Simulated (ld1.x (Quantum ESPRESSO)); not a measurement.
# A PAW potential for cerium, from input to tests

Aim: build the potential from the settings below, then test how well it stands in for the atom: other configurations, scattering, ghost states and the plane-wave cutoff that it needs.

The numbers are computed with ld1.x (Quantum ESPRESSO) 7.5 (PBEsol, scalar-relativistic, spin-unpolarised reference atom).

## 1. The design

Typed settings, in words:

| Property | Result |
| --- | --- |
| element | cerium (Ce, Z = 58) |
| type | PAW |
| frozen core | [Kr] 4d10 |
| valence charge | 12 |
| reference configuration | 4f1 5s2 5p6 5d0 6s0 6p0 (charge +3) |
| partial waves | 5s (bound): rcut 1.85, rcutus 2.20 bohr; 6s (bound, empty): rcut 1.85, rcutus 2.20 bohr; 5p (bound): rcut 2.60, rcutus 3.30 bohr; 6p (bound, empty): rcut 2.60, rcutus 3.30 bohr; 5d (bound, empty): rcut 2.60, rcutus 3.10 bohr; 5d channel at -0.7 Ry: rcut 2.60, rcutus 3.10 bohr; 4f (bound): rcut 0.75, rcutus 1.00 bohr; 4f channel at -0.75 Ry: rcut 0.75, rcutus 1.00 bohr |
| local potential | all-electron potential smoothed inside 2.50 bohr (lloc = -1) |
| core correction | Bessel-smoothed model core inside 0.55 bohr |
| augmentation charge | BESSEL, radius 0.70 bohr |

The outer shells as boxes (Hund's rule for the drawing; the calculation is spin-unpolarised):

```
[Kr] core
4d [↑↓][↑↓][↑↓][↑↓][↑↓]
4f [↑ ][  ][  ][  ][  ][  ][  ]
5s [↑↓]
5p [↑↓][↑↓][↑↓]
5d [  ][  ][  ][  ][  ]
6s [  ]
6p [  ][  ][  ]
```

The nodes and maxima of the atom's own shells, from an earlier all-electron run, set the scale for the radii.

All-electron outer shells of the reference configuration (PBEsol, scalar-relativistic, ld1.x):

```csv
shell,level (eV),outermost node (bohr),outermost maximum (bohr)
4p,-234.34,0.33,0.62
4d,-133.91,0.31,0.66
5s,-63.72,0.75,1.37
5p,-45.94,0.81,1.53
4f,-28.70,–,0.71
5d,-23.62,0.92,1.99
6s,-20.52,1.76,3.16
6p,-15.93,2.02,3.68
```

## 2. The generation run

Ce.in reads:

```
 &input
   title='Ce', zed=58., rel=1, dft='PBESOL', iswitch=3,
   config='[Xe] 4f1 5d0 6s0 6p0',
   nld=4, rlderiv=3.60, eminld=-7.0, emaxld=5.0, deld=0.02
 /
 &inputp
   pseudotype=3, lpaw=.true., tm=.true., lloc=-1, rcloc=2.50,
   nlcc=.true., new_core_ps=.true., rcore=0.55,
   which_augfun='BESSEL', rmatch_augfun=0.70,
   file_pseudopw='Ce.UPF', file_wfcaegen='ae.wfc', file_wfcncgen='nc.wfc', file_beta='beta', file_chi='chi', file_wfcusgen='us.wfc'
 /
8
5S  1  0   2.00   0.00  1.85  2.20  0.0
6S  2  0   0.00   0.00  1.85  2.20  0.0
5P  2  1   6.00   0.00  2.60  3.30  0.0
6P  3  1   0.00   0.00  2.60  3.30  0.0
5D  3  2   0.00   0.00  2.60  3.10  0.0
5D  3  2   0.00  -0.70  2.60  3.10  0.0
4F  4  3   1.00   0.00  0.75  1.00  0.0
4F  4  3   0.00  -0.75  0.75  1.00  0.0
 &test
   configts(1)='4f1 5s2 5p6 5d0 6s0 6p0'
 /
```

The run is started by

```sh
$ ld1.x < Ce.in > Ce.out
```

Output in Ce.out (without the banner and most projector matrices):

```text
     Program LD1 v.7.5
     --------------------------- All-electron run ----------------------------

     Ce
     scalar relativistic calculation

     atomic number is 58.00
     dft =PBESOL   lsd =0 sic =0 latt =0  beta=0.20 tr2=1.0E-14
     Exchange-correlation= PBESOL
                           (   1   4  10   8   0   0   0)
     mesh =1255 r(mesh) = 100.94310 a.u. xmin = -7.00 dx = 0.01250
     1 Ry =  13.60569312 eV, c = 137.03599908

     n l     nl                  e(Ry)          e(Ha)          e(eV)
     1 0     1S 1( 2.00)     -2960.2733     -1480.1366    -40276.5698
     2 0     2S 1( 2.00)      -475.4705      -237.7353     -6469.1057
     2 1     2P 1( 6.00)      -426.0671      -213.0336     -5796.9386
     3 0     3S 1( 2.00)      -103.7303       -51.8652     -1411.3232
     3 1     3P 1( 6.00)       -88.0208       -44.0104     -1197.5838
     4 0     4S 1( 2.00)       -22.3529       -11.1764      -304.1263
     4 1     4P 1( 6.00)       -17.2234        -8.6117      -234.3359
     3 2     3D 1(10.00)       -65.6950       -32.8475      -893.8265
     5 0     5S 1( 2.00)        -4.6830        -2.3415       -63.7156
     5 1     5P 1( 6.00)        -3.3768        -1.6884       -45.9439
     4 2     4D 1(10.00)        -9.8422        -4.9211      -133.9096
     4 3     4F 1( 1.00)        -2.1093        -1.0546       -28.6978
     5 2     5D 1( 0.00)        -1.7359        -0.8679       -23.6175
     6 0     6S 1( 0.00)        -1.5079        -0.7539       -20.5155
     6 1     6P 1( 0.00)        -1.1712        -0.5856       -15.9350

     final scf error:  6.3E-15 reached in  24 iterations

     Etot =  -17711.532899 Ry,   -8855.766449 Ha, -240977.681355 eV

     Ekin =   18772.291440 Ry,    9386.145720 Ha,  255410.036548 eV
     Encl =  -42815.811754 Ry,  -21407.905877 Ha, -582538.795535 eV
     Eh   =    6742.402769 Ry,    3371.201385 Ha,   91735.062991 eV
     Exc  =    -410.415354 Ry,    -205.207677 Ha,   -5583.985359 eV

     normalization and overlap integrals

     s(1S/1S) =  1.000000  <r> =   0.0246  <r2> =    0.0008  r(max) =   0.0158
     s(2S/2S) =  1.000000  <r> =   0.1052  <r2> =    0.0131  r(max) =   0.0887
     s(2P/2P) =  1.000000  <r> =   0.0924  <r2> =    0.0104  r(max) =   0.0717
     s(3S/3S) =  1.000000  <r> =   0.2788  <r2> =    0.0888  r(max) =   0.2534
     s(3P/3P) =  1.000000  <r> =   0.2768  <r2> =    0.0888  r(max) =   0.2502
     s(4S/4S) =  1.000000  <r> =   0.6374  <r2> =    0.4583  r(max) =   0.5928
     s(4P/4P) =  1.000000  <r> =   0.6749  <r2> =    0.5178  r(max) =   0.6154
     s(3D/3D) =  1.000000  <r> =   0.2537  <r2> =    0.0758  r(max) =   0.2049
     s(5S/5S) =  1.000000  <r> =   1.5016  <r2> =    2.5258  r(max) =   1.3697
     s(5P/5P) =  1.000000  <r> =   1.7136  <r2> =    3.3051  r(max) =   1.5327
     s(4D/4D) =  1.000000  <r> =   0.7443  <r2> =    0.6423  r(max) =   0.6551
     s(4F/4F) =  1.000000  <r> =   1.0592  <r2> =    1.4380  r(max) =   0.7061
     s(5D/5D) =  1.000000  <r> =   2.3307  <r2> =    6.1912  r(max) =   1.9928
     s(6S/6S) =  1.000000  <r> =   3.3740  <r2> =   12.6572  r(max) =   3.1647
     s(6P/6P) =  1.000000  <r> =   3.9313  <r2> =   17.2083  r(max) =   3.6769

     ------------------------ End of All-electron run ------------------------

     --------------------- Generating PAW atomic setup --------------------

      Generating local potential from pseudized AE potential:
      Matching radius rcloc =   2.5000

      Local pseudo, rcloc= 2.496 Estimated cut-off energy=     3.73 Ry

      Computing core charge for nlcc:

       r > 0.56 : true rho core
      Core charge pseudized with two Bessel functions
      Integrated core pseudo-charge :  21.05
      Wfc-us  5S rcutus= 2.202  Estimated cut-off energy=    11.18 Ry
      Wfc-us  6S rcutus= 2.202  Estimated cut-off energy=    22.22 Ry
      Wfc-us  5P rcutus= 3.286  Estimated cut-off energy=     8.33 Ry
      Wfc-us  6P rcutus= 3.286  Estimated cut-off energy=     6.58 Ry
      Wfc-us  5D rcutus= 3.125  Estimated cut-off energy=    12.16 Ry
      Wfc-us  5D rcutus= 3.125  Estimated cut-off energy=    20.64 Ry
      Wfc-us  4F rcutus= 0.990  Estimated cut-off energy=   158.21 Ry
      Wfc-us  4F rcutus= 0.990  Estimated cut-off energy=   163.70 Ry

     Required augmentation: BESSEL   radius:    0.700000
     Suggested rho cutoff for augmentation: 310.05 Ry

     Estimated PAW energy = -472.182162 Ryd

     The PAW screened D coefficients
     6.85510     3.32897     0.00000     0.00000     0.00000     0.00000
     0.00000     0.00000
     3.32897     1.64662     0.00000     0.00000     0.00000     0.00000
     0.00000     0.00000
     0.00000     0.00000    -1.40581    -0.84296     0.00000     0.00000
     0.00000     0.00000
     0.00000     0.00000    -0.84296     0.12853     0.00000     0.00000
     0.00000     0.00000
     0.00000     0.00000     0.00000     0.00000    -0.13853     0.31399
     0.00000     0.00000
     0.00000     0.00000     0.00000     0.00000     0.31399     0.32721
     0.00000     0.00000
     0.00000     0.00000     0.00000     0.00000     0.00000     0.00000
   -10.45668    -6.76082
     0.00000     0.00000     0.00000     0.00000     0.00000     0.00000
    -6.76082    -4.47620

     The PAW descreened D coefficients (US)
    -3.09016    -1.63810     0.00000     0.00000     0.00000     0.00000
     0.00000     0.00000
    -1.63810    -0.96586     0.00000     0.00000     0.00000     0.00000
     0.00000     0.00000
     0.00000     0.00000     5.30188     3.44870     0.00000     0.00000
     0.00000     0.00000
     0.00000     0.00000     3.44870     0.84321     0.00000     0.00000
     0.00000     0.00000
     0.00000     0.00000     0.00000     0.00000     1.71963    -0.57241
     0.00000     0.00000
     0.00000     0.00000     0.00000     0.00000    -0.57241    -2.62529
     0.00000     0.00000
     0.00000     0.00000     0.00000     0.00000     0.00000     0.00000
    -6.91951    -4.33569
     0.00000     0.00000     0.00000     0.00000     0.00000     0.00000
    -4.33569    -2.72122

     ------------------- End of pseudopotential generation -------------------

     [... the all-electron block is printed once more ...]


     Computing logarithmic derivative in   3.60862
     Computing logarithmic derivative in   3.60862
     Computing the partial wave expansion
     R is outside the sphere for l=    0 j= 0.00
     R is outside the sphere for l=    0 j= 0.00
     R is outside the sphere for l=    1 j= 0.00
     R is outside the sphere for l=    1 j= 0.00
     R is outside the sphere for l=    2 j= 0.00
     R is outside the sphere for l=    2 j= 0.00
     R is outside the sphere for l=    3 j= 0.00
     R is outside the sphere for l=    3 j= 0.00

     ---------------------- Testing the pseudopotential ----------------------

     Ce
     scalar relativistic calculation

     atomic number is 58.00   valence charge is 12.00
     dft = SLA  PW   PSX  PSC   lsd =0 sic =0 latt =0  beta=0.20 tr2=1.0E-14
     mesh =1255 r(mesh) = 100.94310 xmin = -7.00 dx = 0.01250

     n l     nl             e AE (Ry)        e PS (Ry)    De AE-PS (Ry)
     4 3     4F   1( 1.00)       -2.10925       -2.10925       -0.00000
     1 0     5S   1( 2.00)       -4.68301       -4.68301       -0.00000
     2 1     5P   1( 6.00)       -3.37682       -3.37681       -0.00000
     3 2     5D   1( 0.00)       -1.73585       -1.73585       -0.00000
     2 0     6S   1( 0.00)       -1.50786       -1.50786       -0.00000
     3 1     6P   1( 0.00)       -1.17120       -1.17120       -0.00000

     eps = 3.9E-15  iter =  7

     Etot =  -17711.532899 Ry,   -8855.766449 Ha, -240977.681355 eV
     Etotps =  -472.182160 Ry,    -236.091080 Ha,   -6424.365565 eV

     Ekin =     135.850935 Ry,      67.925467 Ha,    1848.346129 eV
     Encl =    -243.211827 Ry,    -121.605913 Ha,   -3309.065476 eV
     Ehrt =      45.594088 Ry,      22.797044 Ha,     620.339171 eV
     Ecxc =    -410.415356 Ry,    -205.207678 Ha,   -5583.985388 eV
     (Ecc =     -57.344587 Ry,     -28.672293 Ha,    -780.212853 eV)

     ---------------------- End of pseudopotential test ----------------------
```

It took 2 s on 1 thread of Neoverse-V1, shared host. (Generation and the later configuration tests together.)

Partial waves on a coarse radial grid (AE all-electron, PS pseudo):

| r (bohr) | 4f AE | 4f PS | 6s AE | 6s PS |
| --- | --- | --- | --- | --- |
| 0.165 | 0.1546 | 0.0142 | -0.1230 | -0.1951 |
| 0.330 | 0.5667 | 0.1713 | 0.0363 | -0.3683 |
| 0.495 | 0.8577 | 0.5372 | 0.2343 | -0.5013 |
| 0.660 | 0.9614 | 0.8689 | 0.0998 | -0.5818 |
| 0.825 | 0.9449 | 0.9446 | -0.1355 | -0.6048 |
| 0.990 | 0.8723 | 0.8723 | -0.3065 | -0.5727 |
| 1.155 | 0.7804 | 0.7804 | -0.3683 | -0.4936 |
| 1.320 | 0.6864 | 0.6864 | -0.3345 | -0.3795 |
| 1.485 | 0.5973 | 0.5973 | -0.2349 | -0.2428 |
| 1.650 | 0.5157 | 0.5157 | -0.0991 | -0.0954 |
| 1.815 | 0.4428 | 0.4428 | 0.0491 | 0.0528 |
| 1.980 | 0.3783 | 0.3783 | 0.1931 | 0.1943 |
| 2.145 | 0.3219 | 0.3219 | 0.3224 | 0.3225 |
| 2.310 | 0.2729 | 0.2729 | 0.4313 | 0.4313 |
| 2.475 | 0.2307 | 0.2307 | 0.5175 | 0.5175 |
| 2.640 | 0.1945 | 0.1945 | 0.5813 | 0.5813 |
| 2.805 | 0.1637 | 0.1637 | 0.6244 | 0.6244 |
| 2.970 | 0.1375 | 0.1375 | 0.6493 | 0.6493 |
| 3.135 | 0.1154 | 0.1154 | 0.6584 | 0.6584 |
| 3.300 | 0.0967 | 0.0967 | 0.6544 | 0.6544 |
| 3.465 | 0.0810 | 0.0810 | 0.6397 | 0.6397 |
| 3.630 | 0.0676 | 0.0676 | 0.6166 | 0.6166 |
| 3.795 | 0.0565 | 0.0565 | 0.5871 | 0.5871 |
| 3.960 | 0.0470 | 0.0470 | 0.5531 | 0.5531 |
| 4.125 | 0.0391 | 0.0391 | 0.5163 | 0.5163 |
| 4.290 | 0.0324 | 0.0324 | 0.4779 | 0.4779 |

## 3. Configuration tests

Ce.test.in reads:

```
 &input
   title='Ce', zed=58., rel=1, dft='PBESOL', iswitch=2,
   config='[Xe] 4f1 5d0 6s0 6p0'
 /
 &test
   file_pseudo='Ce.UPF', nconf=8,
   configts(1)='4f1 5s2 5p6 5d0 6s0 6p0',
   configts(2)='4f1 5s2 5p6 5d1 6s2 6p0',
   configts(3)='4f1 5s2 5p6 5d1 6s1 6p0',
   configts(4)='4f1 5s2 5p6 5d1 6s0 6p0',
   configts(5)='4f0 5s2 5p6 5d2 6s2 6p0',
   configts(6)='4f2 5s2 5p6 5d0 6s2 6p0',
   configts(7)='4f1 5s2 5p6 5d1.5 6s1.5 6p0',
   configts(8)='4f0 5s2 5p6 5d0 6s0 6p0'
 /
```

The run is started by

```sh
$ ld1.x < Ce.test.in > Ce.test.out
```

Ce.test.out, the pseudopotential blocks:

```text
     ---------------------- Testing the pseudopotential ----------------------

     Ce
     scalar relativistic calculation

     atomic number is 58.00   valence charge is 12.00
     dft =SLA  PW   PSX  PSC   lsd =0 sic =0 latt =0  beta=0.20 tr2=1.0E-14
     mesh =1255 r(mesh) = 100.94310 xmin = -7.00 dx = 0.01250

     n l     nl             e AE (Ry)        e PS (Ry)    De AE-PS (Ry)
     4 3     4F   1( 1.00)       -2.10925       -2.10925       -0.00000
     1 0     5S   1( 2.00)       -4.68301       -4.68301       -0.00000
     2 1     5P   1( 6.00)       -3.37682       -3.37681       -0.00000
     3 2     5D   1( 0.00)       -1.73585       -1.73585       -0.00000
     2 0     6S   1( 0.00)       -1.50786       -1.50786       -0.00000
     3 1     6P   1( 0.00)       -1.17120       -1.17120       -0.00000

     eps = 2.3E-15  iter =  6

     Etot =  -17711.532899 Ry,   -8855.766449 Ha, -240977.681355 eV
     Etotps =  -472.182160 Ry,    -236.091080 Ha,   -6424.365569 eV

     Ekin =     135.850935 Ry,      67.925468 Ha,    1848.346133 eV
     Encl =    -243.211827 Ry,    -121.605914 Ha,   -3309.065486 eV
     Ehrt =      45.594088 Ry,      22.797044 Ha,     620.339172 eV
     Ecxc =    -410.415356 Ry,    -205.207678 Ha,   -5583.985389 eV
     (Ecc =     -57.344587 Ry,     -28.672293 Ha,    -780.212853 eV)

     ---------------------- End of pseudopotential test ----------------------
```

7 tests gave no usable energy difference (4f1 5s2 5p6 5d1 6s2 6p0; 4f1 5s2 5p6 5d1 6s1 6p0; 4f1 5s2 5p6 5d1 6s0 6p0; 4f0 5s2 5p6 5d2 6s2 6p0; others); the test run stopped with "negative rho".

## 4. Does it scatter like the atom?

Taken from the files of the generation run. The phase is arctan(r·u′/u) with u = r·R, unwrapped, with energies in Ry. A pole is an energy at which the radial function vanishes at the test radius. The pseudo phase is shifted by a multiple of π to meet the all-electron one at the reference energy. Levels narrower than the energy grid can be missing from the poles. Left out: d, where the overlap operator is not positive , so their phases aren't trusted. The last column is the largest difference on the grid between −1 and +1 Ry.

| channel | radius (bohr) | reference (Ry) | poles AE | poles PS | window around the reference with phases within 0.05 rad (Ry) | largest difference near zero (rad) |
| --- | --- | --- | --- | --- | --- | --- |
| s | 3.61 | -1.51 | -4.67, -0.35, 4.88 | -4.67, -0.38, 2.46 | below 0.7 | 0.064 |
| p | 3.61 | -1.17 | -3.33, 0.53 | -3.33, 0.32, 3.69 | below 0.7 | 0.062 |
| f | 3.61 | -2.11 | -2.10, 0.59, 4.47 | -2.10, 0.59, 4.59 | below 2.1 | 0.001 |

Phases (rad) along the scan:

| E (Ry) | s AE | s PS | f AE | f PS |
| --- | --- | --- | --- | --- |
| -7.00 | 1.446 | 1.446 | 1.458 | 1.458 |
| -6.48 | 1.439 | 1.439 | 1.453 | 1.453 |
| -5.96 | 1.430 | 1.430 | 1.447 | 1.447 |
| -5.44 | 1.418 | 1.418 | 1.440 | 1.440 |
| -4.92 | 1.393 | 1.393 | 1.432 | 1.432 |
| -4.40 | -1.735 | -1.735 | 1.421 | 1.421 |
| -3.88 | -1.767 | -1.767 | 1.409 | 1.409 |
| -3.36 | -1.804 | -1.804 | 1.391 | 1.391 |
| -2.84 | -1.866 | -1.867 | 1.367 | 1.367 |
| -2.32 | -2.011 | -2.012 | 1.316 | 1.316 |
| -1.80 | -2.691 | -2.692 | -1.837 | -1.837 |
| -1.28 | -4.315 | -4.316 | -1.964 | -1.964 |
| -0.76 | -4.622 | -4.624 | -2.419 | -2.419 |
| -0.24 | -4.731 | -4.737 | -4.196 | -4.195 |
| 0.28 | -4.806 | -4.822 | -4.621 | -4.620 |
| 0.80 | -4.889 | -4.953 | -4.759 | -4.758 |
| 1.32 | -5.043 | -5.791 | -4.874 | -4.872 |
| 1.84 | -5.671 | -7.648 | -5.104 | -5.093 |
| 2.36 | -7.295 | -7.834 | -6.603 | -6.486 |
| 2.88 | -7.632 | -7.931 | -7.573 | -7.552 |
| 3.40 | -7.738 | -8.061 | -7.735 | -7.725 |
| 3.92 | -7.793 | -8.545 | -7.806 | -7.798 |
| 4.44 | -7.829 | -10.451 | -7.852 | -7.843 |
| 4.96 | -7.858 | -10.785 | -7.891 | -7.880 |

## 5. Plane-wave convergence, by spherical Bessel functions

This step uses the generator's waves and projectors in a separate script. Basis: spherical Bessel functions vanishing at 20 bohr, q² up to the cutoff; potential fixed at the reference.

No cutoffs are read. The overlap operator is not positive in d (lowest eigenvalue -0.482), so the test is not defined there. The ghost test is not conclusive.

## 6. Results

| quantity | value |
| --- | --- |
| cutoffs | not determined |
| bound ghosts | not determined |
| configuration tests | no usable energy difference |
| largest phase difference near zero energy, channels read | 0.064 rad |
| lowest eigenvalue of the overlap (Bessel basis) | -0.482 (d) |

**Reading.** The overlap operator is not positive definite in d, so a plane-wave run would break down once the basis is large enough. The test run broke off, so later configurations gave nothing; no test gave an energy difference. No cutoffs are read. Ghosts could not be judged. Near zero energy the largest phase difference among the channels read is 0.06 rad, in the s channel. These are tests on the free atom; a crystal test is still owed.
